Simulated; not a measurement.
# Si2O3: a trial structure relaxed

Aim: relax Si2O3 from this start, corundum type (R-3c, No. 167), and see where it ends.

Program: an electronic-structure code. Level of theory: DFT PBE, scalar-relativistic, plane waves, PAW. These are calculated values, not measurements.

2 further runs of the same task are left out: 1 that didn't finish, 1 set aside as unsound or not needed.

## (1) The starting structure

Symmetry: R-3c, No. 167, trigonal system. The conventional cell has a = 5.135 Å, b = 5.135 Å, c = 14.021 Å, α = 90.00°, β = 90.00°, γ = 120.00°. Si (site symmetry 3) is surrounded by 6 O at 2.00 to 2.13 Å. O (site symmetry 2) has 4 Si at 2.00 to 2.13 Å as nearest neighbours.

Structure file:

```cif
data_structure
_symmetry_space_group_name_H-M 'R-3c:H'
_symmetry_Int_Tables_number 167
_cell_length_a 5.1353
_cell_length_b 5.1353
_cell_length_c 14.0206
_cell_angle_alpha 90.000
_cell_angle_beta 90.000
_cell_angle_gamma 120.000
_cell_volume 320.21
loop_
_atom_site_label
_atom_site_type_symbol
_atom_site_symmetry_multiplicity
_atom_site_Wyckoff_symbol
_atom_site_fract_x
_atom_site_fract_y
_atom_site_fract_z
_atom_site_occupancy
Si1 Si 12 c 0.00000 0.00000 0.35218 1
O1 O 18 e 0.30625 0.00000 0.25000 1
```

(A quick probe on a coarse mesh, which set the mesh and smearing, is not shown.)

## (3) A loose first relaxation

File input.yaml:

```yaml
crystal:
  lattice:
    - [2.5676591796, 1.4824387185, 4.6735252937]
    - [-2.5676591796, 1.4824387185, 4.6735252937]
    - [0.0, -2.9648774371, 4.6735252937]
  atoms:
    - { symbol: Si, position: [0.85218, 0.85218, 0.85218] }
    - { symbol: Si, position: [0.64782, 0.64782, 0.64782] }
    - { symbol: Si, position: [0.14782, 0.14782, 0.14782] }
    - { symbol: Si, position: [0.35218, 0.35218, 0.35218] }
    - { symbol: O, position: [0.05625, 0.44375, 0.75] }
    - { symbol: O, position: [0.75, 0.05625, 0.44375] }
    - { symbol: O, position: [0.44375, 0.75, 0.05625] }
    - { symbol: O, position: [0.94375, 0.55625, 0.25] }
    - { symbol: O, position: [0.25, 0.94375, 0.55625] }
    - { symbol: O, position: [0.55625, 0.25, 0.94375] }
basis:
  ecutwfc: 420
kpoints:
  mp_grid: { grid: [6, 6, 6] }
hamiltonian:
  xc: pbe
scf:
  occupations: { method: gaussian, width: 0.1 }
  lower_state_search: "off"
output:
  forces: true
  stress: true
  eigenvalues: true
relax:
  adjacent_minimum: "off"
  f_tol: 0.04
  max_steps: 70
  cell: { stress_tol: 0.4 }
```

The run is started by

```
$ dft run input.yaml --threads 1 --pin off --max-ram 2560MiB --backend cpu --events-out ev --progress --plain --runs-dir out
```

Further runs follow: the relaxation.

**Question.** What will these runs give?

**Answer**, as computed:

Formation energies count from the elements, computed with the same settings in runs not shown here.

```
                          quantity                                                                       value
               cell (conventional)  a = 5.317 Å, b = 5.317 Å, c = 6.098 Å, α = 90.00°, β = 90.00°, γ = 120.00°
                       space group                                                              R-3m (No. 166)
                            volume                                                                9.95 Å³/atom
                   gap on the mesh                                                                     1.97 eV
formation energy from the elements                                                              -1.770 eV/atom
```

In words: The structure ended in another space group than at the start: R-3c to R-3m. With -1.77 eV/atom it lies under the elements, which doesn't yet make it stable against other compounds of them.

The gaps are Kohn-Sham values of a semilocal functional, not quasiparticle or optical gaps. Such gaps usually fall short of the measured ones.
